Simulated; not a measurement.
**In3F7: further runs on a relaxed guess**

The task, for In3F7: compute bands, density of states and charges, tighten the relaxation and test it by its phonons.

Method: DFT PBE, scalar-relativistic, plane waves, PAW.

2 further runs of the same task are left out: 1 that didn't finish, 1 set aside as unsound or not needed.

### 1 The structure to begin with

Symmetry: R-3m, No. 166, trigonal system. Conventional cell: a = 6.313 Å, b = 6.313 Å, c = 26.322 Å, α = 90.00°, β = 90.00°, γ = 120.00°. In (site symmetry 3m) has 4 F at 2.15 to 2.17 Å as nearest neighbours. In (site symmetry -3m) is surrounded by 6 F at 2.12 Å. Around F (site symmetry -3m) lie 2 In at 2.17 Å. F (site symmetry m) has 2 In at 2.12 to 2.15 Å as nearest neighbours.

Coordinates:

```
In F
1.0
     3.15642    1.82236    8.77388
    -3.15642    1.82236    8.77388
     0.00000   -3.64472    8.77388
In F
3 7
Direct
  0.41738 0.41738 0.41738
  0.58262 0.58262 0.58262
  0.00000 0.00000 0.00000
  0.50000 0.50000 0.50000
  0.20504 0.20504 0.72912
  0.72912 0.20504 0.20504
  0.20504 0.72912 0.20504
  0.79496 0.27088 0.79496
  0.27088 0.79496 0.79496
  0.79496 0.79496 0.27088
```

The cell was relaxed beforehand at this level, from a generated guess; it is a trial structure. At a tolerance of 0.05 Å it has space group R-3m (No. 166); it has 30.28 Å³/atom, an uncorrected energy of -2.17 eV/atom over the elements.

### 2 Static run: bands, density of states and charges

Contents of input.yaml:

```yaml
crystal:
  lattice:
    - [3.1564165733, 1.8223579582, 8.7738843047]
    - [-3.1564165733, 1.8223579582, 8.7738843047]
    - [0.0, -3.6447159165, 8.7738843047]
  atoms:
    - { symbol: In, position: [0.417381097, 0.417381097, 0.417381097] }
    - { symbol: In, position: [0.582618903, 0.582618903, 0.582618903] }
    - { symbol: In, position: [0.0, 0.0, 0.0] }
    - { symbol: F, position: [0.5, 0.5, 0.5] }
    - { symbol: F, position: [0.2050437123, 0.2050437123, 0.7291234825] }
    - { symbol: F, position: [0.7291234825, 0.2050437123, 0.2050437123] }
    - { symbol: F, position: [0.2050437123, 0.7291234825, 0.2050437123] }
    - { symbol: F, position: [0.7949562877, 0.2708765175, 0.7949562877] }
    - { symbol: F, position: [0.2708765175, 0.7949562877, 0.7949562877] }
    - { symbol: F, position: [0.7949562877, 0.7949562877, 0.2708765175] }
basis:
  ecutwfc: 420
kpoints:
  mp_grid: { grid: [6, 6, 6] }
  band_path:
    path:
      - [[0.0, 0.0, 0.0], [0.5, 0.5, 0.5], [0.80457311, 0.19542689, 0.5]]
      - [[0.5, -0.19542689, 0.19542689], [0.5, 0.0, 0.0], [0.0, 0.0, 0.0], [0.34771345, -0.34771345, 0.0]]
      - [[0.65228655, 0.0, 0.34771345], [0.5, 0.0, 0.5], [0.0, 0.0, 0.0]]
    npoints: 14
hamiltonian:
  xc: pbe
scf:
  occupations: { method: gaussian, width: 0.1 }
  n_extra_bands: 25
output:
  forces: true
  stress: true
  eigenvalues: true
  populations: true
  dos: { projected: true, de: 0.02, nscf_kmesh: { grid: [8, 8, 8] } }
  bader: true
```

On the command line:

```console
> dft run input.yaml --threads 1 --pin off --max-ram 2560MiB --backend cpu --events-out ev --progress --plain --runs-dir out
```

Output:

```text
Warning: RAYON_NUM_THREADS=1 ignored (pool sized by the plan → 1); use --threads N
basis.fft_grid_basis auto: the FFT boxes are laid along the combinations [[1, 0, -1], [0, 1, -1], [0, 0, 1]] of the cell's own vectors, 6.313, 6.313 and 9.501 Å long. The dense box has 45×45×64 points. Along the cell's own vectors, as sized, it would have 64×64×64, 2.02 times as many. Of the 12 symmetry operations that the crystal satisfies within crystal.symmetry.tolerance (time reversal apart; of a slab, those that keep its plane) the dense box along the cell's own vectors carries 12, and the one as laid loses 8 of those. basis.fft_grid_basis: typed keeps the cell's own vectors: state it where this run's energies or levels are differenced outside the engine with another run's, or held beside a run that keeps those vectors.
scf.n_extra_bands = 25 over 44 filled bands (N_el = 88.0): the run solves 69 bands
Engine: dft, aarch64-unknown-linux-gnu
Pseudopotentials: kind: paw
Pseudopotential: In, paw, valence charge 13, recommended cutoff 420 eV (normal), In.paw
Pseudopotential: F, paw, valence charge 7, recommended cutoff 420 eV (normal), F.paw
Functional definition: PBE
  parameter kappa = 0.804
  parameter beta = 0.06672455060314922
  exchange = pbe_x(kappa = kappa, mu = beta*pi^2/3)
  correlation = pbe_c(beta = beta)
Crystal: 10 atoms, lattice volume = 302.811 Å³
Basis set: ecut = 420 eV, 5921 PW (Γ), FFT grids on a1−a3, a2−a3, a3, exchange–correlation on 90×90×128 points (8 copies of the dense FFT grid, shifted against one another)
Bands: 69, of which v1, the nominal top of the filled ones, is band 44 counted from 1 (43 counted from 0)
Symmetry: 12 space group operations
Space group: R-3m (ITA 166), of the structure as read, at distance tolerance 6.7e-5 Å
k-points: 32 of 216
Non-local potential: In, projectors of the file, l = 0: 2, l = 1: 2, l = 2: 2, l = 3: 2
Non-local potential: F, projectors of the file, l = 0: 2, l = 1: 2, l = 2: 1
PAW form: soft (Blöchl's): semilocal exchange-correlation on the pseudo side does not see the compensation charge
PAW one-centre angular grid: In, 590 points (default); XC on 64 Gauss nodes
PAW one-centre angular grid: F, 110 points (default); XC on 64 Gauss nodes
Initial density: superposition of atomic densities (neutral atoms: chi_scale 0, normalization atom), corrected by the library's trained network
Initial wavefunctions: pseudopotential atomic-orbital guess
Functional: x = pbe(κ = 0.804, μ = 0.2195149727645171), c = pbe(β = 0.06672455060314922)
SCF iter   1: F=—  HF=-22454.417342 eV  |F-HF|=—  |Δ(HF+E_count)|=         —  Δρ=4.35e-3  dr2=5.06e-2  ethr=1.77e-3  ⟨swp⟩=5.7  Hψ=9079  notcnv=0  defer=343
preconditioner: auto → LDOS  [insulator: Δε(μ)=0.165 eV  Ē_g=18.688 eV  σ=0.100 eV  W_gap=0.71  n_scr=54 (ndim 8)  ℏωp=20.0 eV  f_vac=0.482  D(μ)=1.61/eV (n_scr^D=2)  ε∞_Penn≈2.1  β→1.0]
SCF iter   2: F=—  HF=-22454.412269 eV  |F-HF|=—  |Δ(HF+E_count)|=   5.07e-3  Δρ=3.21e-3  dr2=2.56e-2  ethr=5.75e-5  ⟨swp⟩=2.0  Hψ=4224  notcnv=0  defer=544
SCF iter   3: F=—  HF=-22454.405457 eV  |F-HF|=—  |Δ(HF+E_count)|=   6.81e-3  Δρ=6.97e-4  dr2=1.93e-3  ethr=2.91e-5  ⟨swp⟩=2.0  Hψ=3328  notcnv=0  defer=544
SCF iter   4: F=—  HF=-22454.405201 eV  |F-HF|=—  |Δ(HF+E_count)|=   2.56e-4  Δρ=2.65e-4  dr2=1.69e-4  ethr=2.20e-6  ⟨swp⟩=2.2  Hψ=3079  notcnv=0  defer=544
SCF iter   5: F=—  HF=-22454.405199 eV  |F-HF|=—  |Δ(HF+E_count)|=   1.46e-6  Δρ=8.16e-5  dr2=1.37e-5  ethr=1.92e-7  ⟨swp⟩=2.0  Hψ=3073  notcnv=0  defer=544
SCF iter   6: F=—  HF=-22454.405218 eV  |F-HF|=—  |Δ(HF+E_count)|=   1.88e-5  Δρ=1.15e-5  dr2=2.18e-7  ethr=1.56e-8  ⟨swp⟩=2.0  Hψ=3035  notcnv=0  defer=542
SCF iter   7: F=-22454.405219 eV  HF=-22454.405219 eV  |F-HF|=4.14e-9  |Δ(HF+E_count)|=   5.95e-7  Δρ=2.33e-6  dr2=1.67e-8  ethr=1.14e-10  ⟨swp⟩=14.8  Hψ=14222  notcnv=0
SCF 1 converged in 7 iterations: F = -22454.405219 eV  dr2 = 1.67e-8
NSCF: frozen V_eff on 101 k-points
NSCF: frozen V_eff on 65 k-points
SCF converged after 7 iterations
Free energy (F): -22454.405219 eV
Harris-Foulkes:  -22454.405219 eV  (|F-HF|=4.14e-9)
Internal energy: -22454.396478 eV  (E = F + TS)
E sigma→0 (E₀):  -22454.400848 eV
Entropy (-TS):   -0.008741 eV (-0.874 meV/atom)
Fermi energy:    0.598478 eV
--- Per-component energies (eV) ---
  E_band       = -913.854096
  E_kinetic    = 2167.276330
  E_local      = -13839.823610  (includes V_loc(G=0)·N_el)
  E_nonlocal   = 1623.672747
  E_hartree    = 5761.829388
  E_xc         = -1196.163778
  E_vxc        = -1002.827105  (∫ρ·V_xc dr)
  E_paw        = -13877.413913  (= ΣΔE_a)
  E_vpaw       = -1385.818257  (= ΣTr[D̂ρ^β])
  E_aug_tail   = 0.014327  (compensation charges beyond the density's cutoff)
  E_ewald      = -3093.787968
  E_smearing   = -0.008741  (= −TS)
  E_closure    = 0.000000  (closes the sum)
  Σ components = -22454.405219   (vs F -22454.405219, Δ=0.00e0)
--- Forces (eV/Å), atoms counted from 1 ---
  atom   1  In    -0.00000000     0.00000000    -0.00347228
  atom   2  In     0.00000000    -0.00000000     0.00347228
  atom   3  In    -0.00000000     0.00000000     0.00000000
  atom   4  F     -0.00000000     0.00000000     0.00000000
  atom   5  F     -0.00000000    -0.00576776    -0.00117226
  atom   6  F      0.00499502     0.00288388    -0.00117226
  atom   7  F     -0.00499502     0.00288388    -0.00117226
  atom   8  F      0.00499502    -0.00288388     0.00117226
  atom   9  F     -0.00499502    -0.00288388     0.00117226
  atom  10  F      0.00000000     0.00576776     0.00117226
  max |Σ_I F_I| component: 1.73e-18 eV/Å
--- Stress (GPa, compression-positive) ---
       -0.042381       0.000000       0.000000
        0.000000      -0.042381      -0.000000
        0.000000      -0.000000       0.024829
  P = ⅓ Tr σ = -0.0200 GPa (-0.200 kbar)
--- Band table (eV; the first three rows and the last of 32) ---
  k-point 0: bands = ["-23.0475", "-23.0043", "-22.8293", "-22.8293", "-22.8190", "-22.7894", "-22.7894", "-13.9667", "-13.9667", "-13.7312", "-13.6528", "-13.6528", "-13.6469", "-13.6222", "-13.6222", "-13.5974", "-13.5974", "-13.5799", "-13.5799", "-13.4507", "-13.2725", "-13.2725", "-7.7856", "-6.9894", "-5.5606", "-5.5367", "-5.5367", "-4.2982", "-4.2982", "-4.1887", "-3.9846", "-3.9846", "-3.9485", "-3.9485", "-3.7746", "-3.7167", "-3.7167", "-3.6368", "-3.6368", "-3.5697", "-3.3585", "-3.3585", "-3.3262", "-0.7913", "1.4012", "3.6379", "5.4773", "5.6647", "5.6647", "6.0826", "6.0826", "6.2611", "6.7830", "7.4748", "8.5025", "8.5025", "8.6742", "8.6742", "8.8014", "9.4471", "10.2706", "10.5077", "10.5077", "10.5412", "10.5412", "11.1462", "11.2896", "11.5711", "12.2455"]
  k-point 1: bands = ["-23.0417", "-23.0038", "-22.8420", "-22.8291", "-22.8065", "-22.7957", "-22.7897", "-13.9675", "-13.9374", "-13.7293", "-13.6526", "-13.6511", "-13.6478", "-13.6254", "-13.6197", "-13.5982", "-13.5973", "-13.5817", "-13.5811", "-13.4506", "-13.3191", "-13.2739", "-7.6775", "-6.8816", "-5.6825", "-5.5414", "-5.5068", "-4.3934", "-4.3013", "-4.1743", "-4.0346", "-4.0303", "-3.9563", "-3.9094", "-3.7793", "-3.7626", "-3.6972", "-3.6795", "-3.6443", "-3.5877", "-3.4033", "-3.3706", "-3.3437", "-0.5400", "1.4818", "3.5892", "4.9326", "5.6126", "5.6633", "6.0369", "6.1560", "6.3918", "7.0255", "7.7030", "7.9574", "8.4744", "8.8527", "9.0393", "9.0742", "9.6564", "10.0422", "10.4060", "10.4620", "10.8708", "11.0150", "11.1084", "11.4950", "11.7678", "12.0334"]
  k-point 2: bands = ["-23.0298", "-23.0021", "-22.8530", "-22.8287", "-22.8131", "-22.7919", "-22.7903", "-13.9692", "-13.8675", "-13.7195", "-13.6516", "-13.6500", "-13.6445", "-13.6268", "-13.6191", "-13.6006", "-13.5965", "-13.5846", "-13.5818", "-13.4507", "-13.4343", "-13.2767", "-7.3909", "-6.6484", "-6.0383", "-5.4778", "-5.4420", "-4.6832", "-4.3457", "-4.1464", "-4.1051", "-4.0009", "-3.9679", "-3.8807", "-3.8722", "-3.7876", "-3.7388", "-3.7293", "-3.6401", "-3.6052", "-3.4484", "-3.4208", "-3.3477", "-0.0043", "1.5861", "3.3058", "4.8825", "5.1846", "5.5706", "5.8772", "5.9497", "6.6369", "7.1623", "7.8941", "8.3935", "8.7218", "8.7473", "9.0670", "9.6290", "9.8636", "10.2302", "10.4970", "10.7459", "11.1270", "11.3111", "11.3488", "11.8081", "11.9817", "12.1336"]
  k-point 31: bands = ["-23.0301", "-23.0240", "-22.8293", "-22.8293", "-22.8166", "-22.7895", "-22.7895", "-13.9695", "-13.9695", "-13.7395", "-13.6545", "-13.6545", "-13.6392", "-13.6214", "-13.6214", "-13.5862", "-13.5862", "-13.5822", "-13.5822", "-13.4491", "-13.2782", "-13.2782", "-7.9187", "-6.6632", "-5.7592", "-5.5073", "-5.5073", "-4.4230", "-4.4230", "-4.1538", "-4.0083", "-4.0083", "-3.9276", "-3.8239", "-3.8239", "-3.7174", "-3.7174", "-3.6384", "-3.6384", "-3.5697", "-3.3583", "-3.3583", "-3.3264", "0.1278", "0.2423", "4.5155", "5.1486", "5.7214", "5.7214", "5.9891", "5.9891", "6.4399", "6.6612", "7.4665", "7.9903", "8.1418", "8.1418", "9.2717", "9.5279", "9.5279", "9.8305", "9.8723", "9.8723", "10.6887", "10.6887", "11.2022", "12.2567", "12.2567", "12.8403"]
--- Löwdin populations: 10 sites ---
  site symbol       q [e]
     0     In     11.8860
     1     In     11.8860
     2     In     11.5978
     3      F      7.4620
     4      F      7.4894
     5      F      7.4894
     6      F      7.4894
     7      F      7.4894
     8      F      7.4894
     9      F      7.4894
  spilling = 0.002633 (of n_electrons = 88.000000)
--- Bader charges: 10 sites ---
  site symbol  charge [e]  shift [e]
     0     In      1.5768     0.0002
     1     In      1.5768     0.0002
     2     In      2.0933     0.0020
     3      F     -0.7509     0.0001
     4      F     -0.7493     0.0004
     5      F     -0.7494     0.0004
     6      F     -0.7493     0.0004
     7      F     -0.7493     0.0004
     8      F     -0.7494     0.0004
     9      F     -0.7493     0.0004
  estimated error of the sums over rays = 2.7e-4 e
```

It took 4.1 min on 1 thread of Arm Neoverse V1, shared host; peak memory 1.3 GiB.

Per atom:

| atom | Löwdin electrons | Bader charge (e) | Bader volume (Å³) |
| --- | --- | --- | --- |
| In1 | 11.89 | +1.58 | 22.8 |
| In2 | 11.89 | +1.58 | 22.8 |
| In3 | 11.60 | +2.09 | 12.4 |
| F4 | 7.46 | -0.75 | 20.1 |
| F5 | 7.49 | -0.75 | 18.6 |
| F6 | 7.49 | -0.75 | 18.6 |
| F7 | 7.49 | -0.75 | 18.6 |
| F8 | 7.49 | -0.75 | 18.6 |
| F9 | 7.49 | -0.75 | 18.6 |
| F10 | 7.49 | -0.75 | 18.6 |

The Löwdin counts miss 0.23 of the 88 electrons, which the atomic orbitals do not span, so they are no charges.

bands.tsv at the labelled points (eV, zero at the Fermi level; the bands nearest the Fermi level):

```tsv
point	band 41	band 42	band 43	band 44	band 45	band 46	band 47	band 48
Γ	-3.96	-3.96	-3.92	-1.39	0.80	3.04	4.88	5.07
T	-3.96	-3.96	-3.92	-0.47	-0.36	3.92	4.55	5.12
H2	-4.07	-4.04	-4.00	-0.05	1.03	2.33	4.01	4.27
H0	-4.07	-4.04	-4.00	-0.05	1.03	2.33	4.01	4.27
L	-4.05	-4.04	-3.95	-0.28	0.97	2.52	4.38	4.52
Γ	-3.96	-3.96	-3.92	-1.39	0.80	3.04	4.88	5.07
S0	-4.07	-4.04	-4.01	-0.06	1.08	2.30	4.09	4.18
S2	-4.07	-4.04	-4.01	-0.06	1.08	2.30	4.09	4.18
F	-4.11	-4.04	-3.95	-0.09	0.89	2.39	3.83	4.83
Γ	-3.96	-3.96	-3.92	-1.39	0.80	3.04	4.88	5.07
```

Counts of states by energy window (eV from the Fermi level), total and by projection:

| from | to | total | In 5s | In 5p | F 2p |
| --- | --- | --- | --- | --- | --- |
| -8 | -7 | 3.08 | 0.74 | 0.06 | 2.20 |
| -7 | -6 | 4.87 | 0.30 | 0.43 | 4.00 |
| -6 | -5 | 3.78 | 0.07 | 0.33 | 3.22 |
| -5 | -4 | 26.54 | 0.04 | 0.51 | 25.60 |
| -4 | -3 | 2.89 | 0.00 | 0.01 | 2.86 |
| -3 | -2 | 0.00 | 0.00 | 0.00 | 0.00 |
| -2 | -1 | 0.12 | 0.09 | 0.01 | 0.01 |
| -1 | 0 | 1.93 | 1.30 | 0.19 | 0.29 |
| 0 | 1 | 1.42 | 0.91 | 0.11 | 0.32 |
| 1 | 2 | 0.53 | 0.34 | 0.03 | 0.14 |
| 2 | 3 | 1.54 | 0.70 | 0.46 | 0.25 |
| 3 | 4 | 0.76 | 0.22 | 0.36 | 0.12 |
| 4 | 5 | 4.43 | 0.12 | 3.42 | 0.32 |
| 5 | 6 | 5.88 | 0.35 | 4.29 | 0.46 |

A further 45 or so states lie below the table's range.

[end of part 1 of 3]
